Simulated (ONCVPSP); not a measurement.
**K: an input that ONCVPSP accepts and what odd changes do to it**

A potential is built and tested first. Its input is then changed in one place at a time, on purpose and often against sense, to learn how the program reacts.

Method: ONCVPSP 4.0.1, PBE, scalar-relativistic.

13 further runs of the same task are left out: 10 that didn't finish, 3 set aside as unsound or not needed.

### Step 1. The atom and the settings

The settings as typed:

* element: potassium (K, Z = 19)
* type: optimised norm-conserving Vanderbilt (ONCV)
* frozen core: [Ar]
* valence charge: 1
* reference configuration: 4s0.5 4p0.5
* partial waves: 4s: rc 3.70 bohr, ncon 4, nbas 9, qcut 1.7 1/bohr, 2 projectors, debl 0.3 Ha; 4p: rc 4.00 bohr, ncon 4, nbas 7, qcut 2.4 1/bohr, 1 projector; d scattering state at 0.05 Ha: rc 3.25 bohr, ncon 4, nbas 8, qcut 3.2 1/bohr, 1 projector; f scattering state at 0.03 Ha: rc 4.25 bohr, ncon 4, nbas 7, qcut 2.2 1/bohr, 2 projectors, debl 0.3 Ha
* local potential: polynomial inside 2.90 bohr (lpopt 5, dvloc0 4 Ha)
* core correction: Teter function, fcfact 4.25, rcfact 1.15

### Step 2. The input that generates

Contents of K.dat:

```
# ATOM AND REFERENCE CONFIGURATION
# atsym  z   nc   nv     iexc    psfile
  K 19.00    5    2        4      upf
#
#   n    l    f
    1    0    2.00
    2    0    2.00
    2    1    6.00
    3    0    2.00
    3    1    6.00
    4    0    0.50
    4    1    0.50
#
# PSEUDOPOTENTIAL AND OPTIMIZATION
# lmax
    3
#
#   l,   rc,      ep,       ncon, nbas, qcut
    0    3.70    0.00    4    9    1.70
    1    4.00    0.00    4    7    2.40
    2    3.25    0.05    4    8    3.20
    3    4.25    0.03    4    7    2.20
#
# LOCAL POTENTIAL
# lloc, lpopt,  rc(5),   dvloc0
    4    5    2.90    4.00
#
# VANDERBILT-KLEINMAN-BYLANDER PROJECTORs
# l, nproj, debl
    0    2    0.30
    1    1    3.90
    2    1    2.40
    3    2    0.30
#
# MODEL CORE CHARGE
# icmod, fcfact, rcfact
    3    4.25    1.15
#
# LOG DERIVATIVE ANALYSIS
# epsh1, epsh2, depsh
   -2.00    5.00    0.02
#
# OUTPUT GRID
# rlmax, drl
    6.00    0.01
#
# TEST CONFIGURATIONS
# ncnf
    3
# nvcnf
#   n    l    f
    2
    4    0    1.00
    4    1    0.00
#
    2
    4    0    0.50
    4    1    0.00
#
    2
    4    0    0.00
    4    1    1.00
#
```

Started as:

```sh
$ oncvpsp.x < K.dat > K.out
```

Output in K.out (without the consistency checks and plot data):

```text
ONCVPSP  (Optimized Norm-Conservinng Vanderbilt PSeudopotential)
scalar-relativistic version 4.0.1

#   n    l    f        energy (Ha)
    1    0    2.00    -1.2946842E+02
    2    0    2.00    -1.3015470E+01
    2    1    6.00    -1.0322211E+01
    3    0    2.00    -1.3266283E+00
    3    1    6.00    -7.1880177E-01
    4    0    0.50    -9.8211679E-02
    4    1    0.50    -4.1163911E-02

Reference configufation results
  iterations    25
  all-electron total energy (Ha)   -6.02058589D+02

Begin loop to  construct optimized pseudo wave functions
and semi-local pseudopoentials for all angular momenta

   Wellstate for l =  0  n =  5
     eigenvalue =   0.2018
     asymptotic potential =   0.7018
     half-point radius =  8.7540

Calculating optimized projector #   1

 for l=   0

    Fraction of norm inside rc  0.277916
    Optimizing pswf for qcut=   1.70 a_B^-1,  ecut=   1.45 Ha
    Residual kinetic energy error=  4.26D-04 Ha

    Energy error per electron        Cutoff
         Ha          eV             Ha
         0.01000     0.27211        0.29
         0.00100     0.02721        1.21
         0.00010     0.00272        5.30
         0.00001     0.00027       15.80

Calculating optimized projector #   2

 for l=   0

    Fraction of norm inside rc  0.283306
    Optimizing pswf for qcut=   1.70 a_B^-1,  ecut=   1.45 Ha
    Residual kinetic energy error=  1.37D-03 Ha

    Energy error per electron        Cutoff
         Ha          eV             Ha
         0.01000     0.27211        0.97
         0.00100     0.02721        1.69
         0.00010     0.00272        6.26
         0.00001     0.00027       21.09

Calculating optimized projector #   1

 for l=   1

    Fraction of norm inside rc  0.112493
    Optimizing pswf for qcut=   2.40 a_B^-1,  ecut=   2.89 Ha
    Residual kinetic energy error=  1.30D-07 Ha

    Energy error per electron        Cutoff
         Ha          eV             Ha
         0.01000     0.27211        0.15
         0.00100     0.02721        0.34
         0.00010     0.00272        0.82
         0.00001     0.00027        1.45

   Wellstate for l =  2  n =  3
     eigenvalue =   0.0500
     asymptotic potential =   0.5500
     half-point radius =  6.3943

Calculating optimized projector #   1

 for l=   2

    Fraction of norm inside rc  0.668871
    Optimizing pswf for qcut=   3.19 a_B^-1,  ecut=   5.10 Ha
    Residual kinetic energy error=  3.20D-03 Ha

    Energy error per electron        Cutoff
         Ha          eV             Ha
         0.01000     0.27211        4.35
         0.00100     0.02721       10.38
         0.00010     0.00272       21.79
         0.00001     0.00027       28.36

   Wellstate for l =  3  n =  4
     eigenvalue =   0.0300
     asymptotic potential =   0.5300
     half-point radius = 48.8532

   Wellstate for l =  3  n =  5
     eigenvalue =   0.3300
     asymptotic potential =   0.8300
     half-point radius = 12.4347

Calculating optimized projector #   1

 for l=   3

    Fraction of norm inside rc  0.000812
    Optimizing pswf for qcut=   2.20 a_B^-1,  ecut=   2.43 Ha
    Residual kinetic energy error=  3.29D-07 Ha

    Energy error per electron        Cutoff
         Ha          eV             Ha
         0.01000     0.27211        0.03
         0.00100     0.02721        0.18
         0.00010     0.00272        0.37
         0.00001     0.00027        0.79

Calculating optimized projector #   2

 for l=   3

    Fraction of norm inside rc  0.147347
    Optimizing pswf for qcut=   2.20 a_B^-1,  ecut=   2.43 Ha
    Residual kinetic energy error=  2.62D-04 Ha

    Energy error per electron        Cutoff
         Ha          eV             Ha
         0.01000     0.27211        0.87
         0.00100     0.02721        1.73
         0.00010     0.00272        2.77
         0.00001     0.00027        4.94

Construct Vanderbilt / Kleinmman-Bylander projectors

B matrix Hermiticity error, ll=   0
   1   2    4.3347E-06

  Orthonormal projector coefficients -1.4673E+00  6.2068E-01

B matrix Hermiticity error, ll=   3
   1   2    5.8690E-08

  Orthonormal projector coefficients -1.9487E+00 -3.0891E-01

Model core correction analysis
  based on d2Exc/dn_idn_j

d2excae - all-electron derivatives

   -3.498030D-02   -2.719418D-02
   -2.709394D-02   -3.391298D-02

d2excps - pseudofunction derivatives with no core correction

   -5.180256D-02   -3.126976D-02
   -3.131595D-02   -3.421498D-02

rms 2nd derivative error    8.909479E-03

rmatch, rhocmatch    3.3316    0.0125

Teter function model core charge with specified parameters

d2excps - pseudofunction derivatives with core correction

   -4.608962D-02   -3.025806D-02
   -3.028498D-02   -3.465434D-02

rms 2nd derivative error    5.990338E-03

Pseudoatom total energy   -0.126322

Diagnostic tests using Vanderbilt-Kleinman-Bylander pseudopotentials
  1 or more projectors used as specified by nproj input data

   l    rcore       rmatch      e in        delta e   norm test  slope test

   0   3.7103441   3.8229982  -0.0982117  -0.0000000   1.0000056   1.0000033
   0   3.7103441   3.8229982   0.2017883   0.0000001   1.0000330   1.0000330

   1   4.0104023   4.1321668  -0.0411639   0.0000001   1.0000015   1.0000010

   2   3.2528094   3.3515717   0.0500000   0.0000001   1.0000004   1.0000004

   3   4.2576283   4.3868991   0.0300000   0.0000004   1.0000049   1.0000049
   3   4.2576283   4.3868991   0.3300000   0.0000014   1.0000139   1.0000139

 Testing for bound ghosts
   n   l    E NL Schr. Eq   E Basis Diag.   E Cutoff

   1   0       -0.098212       -0.096026     25.18

       1                       -7.033106      9.43  WARNING - GHOST(-)
   2   1       -0.041164       -0.034171      9.43

   3   2       -0.006763        0.016268     24.34

 Testing for highly-localized positive-energy ghosts
       l    <radius>/rc     E Basis Diag.   E Cutoff

Test configuration 0

   n   l     f        eae           eps        diff
   1   0  2.0000 -129.46842476
   2   0  2.0000  -13.01547036
   2   1  6.0000  -10.32221057
   3   0  2.0000   -1.32662828
   3   1  6.0000   -0.71880177
   4   0  0.5000   -0.09821168   -0.09821173   -5.00D-08
   4   1  0.5000   -0.04116391   -0.04116384    6.92D-08

    Total energies and differences
      AE_ref= -6.02058589D+02  AE_tst= -6.02058589D+02  dif=  0.00D+00
      PS_ref= -1.26321791D-01  PS_tst= -1.26321791D-01  dif=  4.16D-16
      PSP excitation error= -4.16D-16

Test configuration 1

   n   l     f        eae           eps        diff
   1   0  2.0000 -129.44038251
   2   0  2.0000  -12.98741239
   2   1  6.0000  -10.29417630
   3   0  2.0000   -1.29883616
   3   1  6.0000   -0.69138552
   4   0  1.0000   -0.08522295   -0.08599165   -7.69D-04

    Total energies and differences
      AE_ref= -6.02058589D+02  AE_tst= -6.02086749D+02  dif= -2.82D-02
      PS_ref= -1.26321791D-01  PS_tst= -1.54794328D-01  dif= -2.85D-02
      PSP excitation error=  3.12D-04

Test configuration 2

   n   l     f        eae           eps        diff
   1   0  2.0000 -129.54504890
   2   0  2.0000  -13.09187533
   2   1  6.0000  -10.39864742
   3   0  2.0000   -1.40249466
   3   1  6.0000   -0.79458991
   4   0  0.5000   -0.15740455   -0.15656006    8.44D-04

    Total energies and differences
      AE_ref= -6.02058589D+02  AE_tst= -6.02026429D+02  dif=  3.22D-02
      PS_ref= -1.26321791D-01  PS_tst= -9.42217278D-02  dif=  3.21D-02
      PSP excitation error=  6.04D-05

Test configuration 3

   n   l     f        eae           eps        diff
   1   0  2.0000 -129.49531323
   2   0  2.0000  -13.04238593
   2   1  6.0000  -10.34909875
   3   0  2.0000   -1.35323671
   3   1  6.0000   -0.74498413
   4   1  1.0000   -0.05098105   -0.05055279    4.28D-04

    Total energies and differences
      AE_ref= -6.02058589D+02  AE_tst= -6.02029693D+02  dif=  2.89D-02
      PS_ref= -1.26321791D-01  PS_tst= -9.79792737D-02  dif=  2.83D-02
      PSP excitation error=  5.54D-04
```

It took 4.6 s on 1 thread, shared host.

Partial waves on a coarse radial grid (AE all-electron, PS pseudo):

| r (bohr) | 4p AE | 4p PS |
| --- | --- | --- |
| 0.213 | 0.0730 | 0.0012 |
| 0.425 | 0.0080 | 0.0047 |
| 0.638 | -0.0776 | 0.0105 |
| 0.850 | -0.1254 | 0.0188 |
| 1.062 | -0.1339 | 0.0295 |
| 1.275 | -0.1146 | 0.0427 |
| 1.488 | -0.0791 | 0.0585 |
| 1.700 | -0.0360 | 0.0766 |
| 1.912 | 0.0097 | 0.0970 |
| 2.125 | 0.0553 | 0.1193 |
| 2.338 | 0.0989 | 0.1433 |
| 2.550 | 0.1394 | 0.1682 |
| 2.762 | 0.1767 | 0.1938 |
| 2.975 | 0.2107 | 0.2197 |
| 3.188 | 0.2414 | 0.2452 |
| 3.400 | 0.2686 | 0.2698 |
| 3.613 | 0.2930 | 0.2932 |
| 3.825 | 0.3147 | 0.3147 |
| 4.038 | 0.3342 | 0.3342 |
| 4.250 | 0.3513 | 0.3513 |
| 4.462 | 0.3661 | 0.3661 |
| 4.675 | 0.3785 | 0.3785 |
| 4.888 | 0.3885 | 0.3885 |
| 5.100 | 0.3962 | 0.3962 |
| 5.313 | 0.4016 | 0.4016 |
| 5.525 | 0.4050 | 0.4050 |

Densities times 4π (e/bohr³); a dash where the program caps the true core:

| r (bohr) | pseudo valence | true core | model core |
| --- | --- | --- | --- |
| 0.213 | 0.001539 | – | 0.05276 |
| 0.638 | 0.002348 | – | 0.04879 |
| 1.062 | 0.003524 | – | 0.04171 |
| 1.488 | 0.005336 | – | 0.03283 |
| 1.912 | 0.007674 | – | 0.02375 |
| 2.338 | 0.009779 | – | 0.01565 |
| 2.762 | 0.01159 | – | 0.009352 |
| 3.188 | 0.01241 | 0.01881 | 0.004978 |
| 3.613 | 0.01175 | 0.005693 | 0.002325 |
| 4.038 | 0.01046 | 0.001759 | 0.0009229 |
| 4.462 | 0.009013 | 0.0005579 | 0.0002957 |
| 4.888 | 0.007548 | 0.0001788 | 6.749e-05 |
| 5.313 | 0.006184 | 5.822e-05 | 7.871e-06 |

### Step 3. The configuration tests of the same run

Energies count from the reference configuration 4s0.5 4p0.5; the error is all-electron less pseudo.

```csv
valence configuration,charge,ΔE all-electron (eV),error AE − PS (meV)
4s1 4p0,0,-0.766,+8.5
4s0.5 4p0,+0.5,0.875,+1.6
4s0 4p1,0,0.786,+15
```

### Step 4. Scattering by logarithmic derivatives

Taken from the files of the generation run. The phase is arctan(r·R′/R) of the radial function R, unwrapped, with energies in Ha. A pole is an energy at which the radial function vanishes at the test radius. The pseudo phase is shifted by a multiple of π to meet the all-electron one at the reference energy. Levels narrower than the energy grid can be missing from the poles. The last column is the largest difference on the grid between −0.5 and +0.5 Ha.

| channel | radius (bohr) | reference (Ha) | poles AE | poles PS | window around the reference with phases within 0.05 rad (Ha) | largest difference near zero (rad) |
| --- | --- | --- | --- | --- | --- | --- |
| s | 3.76 | -0.10 | -1.33, 0.45, 2.46 | 0.45, 1.89, 4.36 | -1.3 to 0.9 | 0.001 |
| p | 4.06 | -0.04 | -0.71, 0.56, 2.26, 4.68 | 0.63, 3.89 | -0.7 to 0.7 | 0.014 |
| d | 3.29 | 0.05 | 0.23, 1.66, 4.16 | 0.26, 3.33 | -0.1 to 0.2 | 0.105 |
| f | 4.31 | 0.03 | 0.88, 2.14, 3.93 | 0.88, 2.25, 4.98 | below 1.3 | 0.000 |

Phases (rad) along the scan:

| E (Ha) | d AE | d PS | s AE | s PS |
| --- | --- | --- | --- | --- |
| -1.98 | 1.393 | 1.394 | 1.405 | -1.735 |
| -1.62 | 1.371 | 1.373 | 1.380 | -1.758 |
| -1.26 | 1.339 | 1.342 | -1.778 | -1.794 |
| -0.90 | 1.286 | 1.293 | -1.857 | -1.860 |
| -0.54 | 1.176 | 1.191 | -2.031 | -2.032 |
| -0.18 | 0.702 | 0.750 | -3.216 | -3.216 |
| 0.18 | -1.472 | -1.446 | -4.532 | -4.532 |
| 0.54 | -2.207 | -1.833 | -4.755 | -4.756 |
| 0.90 | -4.241 | -2.378 | -4.962 | -4.992 |
| 1.26 | -4.581 | -3.888 | -6.455 | -7.238 |
| 1.62 | -4.701 | -4.390 | -7.622 | -7.758 |
| 1.98 | -4.799 | -4.539 | -7.768 | -7.880 |
| 2.34 | -4.979 | -4.612 | -7.836 | -8.013 |
| 2.70 | -6.475 | -4.658 | -7.889 | -8.755 |
| 3.06 | -7.603 | -4.691 | -7.955 | -10.696 |
| 3.42 | -7.746 | -4.719 | -8.117 | -10.872 |
| 3.78 | -7.809 | -4.746 | -9.933 | -10.935 |
| 4.14 | -7.852 | -4.775 | -10.795 | -10.974 |
| 4.50 | -7.893 | -4.811 | -10.904 | -11.009 |
| 4.86 | -7.946 | -4.867 | -10.952 | -11.054 |

### Step 5. Plane-wave cutoff and ghosts

Read off the output, the cutoffs (Ha) at which the residual kinetic energy of the hardest occupied pseudo-wave falls to 1 and 0.1 mHa per electron: 1.2 Ha and 5.3 Ha.

The program's own ghost test: GHOST(-) flagged for p at -191.4 eV; no localised positive-energy state flagged.

Cutoff (Ha) at which the first wave of each channel reaches a given error (Ha per electron):

| error | s | p | d | f |
| --- | --- | --- | --- | --- |
| 1.0e-02 | 0.3 | 0.2 | 4.4 | 0.0 |
| 3.2e-03 | 0.8 | 0.2 | 5.5 | 0.1 |
| 1.0e-03 | 1.2 | 0.3 | 10.4 | 0.2 |
| 3.2e-04 | 1.8 | 0.5 | 19.2 | 0.3 |
| 1.0e-04 | 5.3 | 0.8 | 21.8 | 0.4 |
| 3.2e-05 | 13.2 | 1.2 | 23.5 | 0.5 |
| 1.0e-05 | 15.8 | 1.5 | 28.4 | 0.8 |

### Step 6. Changed on purpose: qcut of l = 3 set to 1.00

K.dat, as its differences from that of step 2:

```diff
@@ -21,3 +21,3 @@
     2    3.25    0.05    4    8    3.20
-    3    4.25    0.03    4    7    2.20
+    3    4.25    0.03    4    7    1.00
 #
```

Started as:

```sh
$ oncvpsp.x < K.dat > K.out
```

Output in K.out (without the consistency checks and plot data):

```text
[... the first 232 lines are left out ...]
Test configuration 3

   n   l     f        eae           eps        diff
   1   0  2.0000 -129.49531323
   2   0  2.0000  -13.04238593
   2   1  6.0000  -10.34909875
   3   0  2.0000   -1.35323671
   3   1  6.0000   -0.74498413
   4   1  1.0000   -0.05098105   -0.05055279    4.28D-04

    Total energies and differences
      AE_ref= -6.02058589D+02  AE_tst= -6.02029693D+02  dif=  2.89D-02
      PS_ref= -1.26321791D-01  PS_tst= -9.79792737D-02  dif=  2.83D-02
      PSP excitation error=  5.54D-04
```

Run time: 4.4 s. Hardware: 1 thread, shared host.

The program runs through. It prints 1 bound and 0 positive-energy ghost lines; the largest excitation error is 15.1 meV, against 15.1 meV before the change. Levels of the reference alone can't show what the change does to scattering or transferability.

### Step 7. Changed on purpose: ncon of l = 2 set to 7

K.dat, as its differences from that of step 2:

```diff
@@ -20,3 +20,3 @@
     1    4.00    0.00    4    7    2.40
-    2    3.25    0.05    4    8    3.20
+    2    3.25    0.05    7    8    3.20
     3    4.25    0.03    4    7    2.20
```

Started as:

```sh
$ oncvpsp.x < K.dat > K.out
```

The output, K.out (without the consistency checks and plot data):

```text
ONCVPSP  (Optimized Norm-Conservinng Vanderbilt PSeudopotential)
scalar-relativistic version 4.0.1 03/01/2019

While it is not required under the terms of the GNU GPL, it is
suggested that you cite D. R. Hamann, Phys. Rev. B 88, 085117 (2013)
in any publication utilizing these pseudopotentials.

test_data: must have 3 <= ncon <= 5, l=   2
test_data: must have ncon+2 <= nbas <= ncon+5, l=   2
ERROR: test_data found   2 ERROR; stopping
```

Run time: 0.01 s. Hardware: 1 thread, shared host.

The program refuses the input: "test_data: must have 3 <= ncon <= 5, l= 2".

### Step 8. How each run ended

The unchanged input:

| quantity | value |
| --- | --- |
| cutoffs for 1 and 0.1 mHa per electron, occupied waves | 1.2 Ha and 5.3 Ha |
| bound ghosts | p at -191.38 eV |
| GHOST(+) flags | none at low energy |
| largest test error (AE − PS) | +15 meV, for 4s0 4p1 |
| largest phase difference near zero energy, channels read | 0.105 rad |
| rms error of d²Exc/dn², without and with the model core | 8.91 and 5.99 mHa |

| odd change | end |
| --- | --- |
| qcut of l = 3 set to 1.00 | ran through |
| ncon of l = 2 set to 7 | refused |

The unchanged input by itself. It has a bound ghost (p), a state that the atom doesn't have, and that rules the file out. The worst unpolarised test, 4s0 4p1, is off by 15 meV on 0.8 eV; by total energies transferability rates as good. Atomic tests can pass in spite of a ghost, since they solve only for the levels asked. It counts as soft on the atom at that tolerance, with 1.2 Ha needed at the looser tolerance. The tighter tolerance needs 5.3 Ha, and converged work needs a cutoff nearer that. That counts occupied waves only; other projectors can need more. Of the channels read, d scatters worst near zero energy, by up to 0.11 rad.

1 of the 2 changed inputs ran to the end; their files were not put through the further tests.
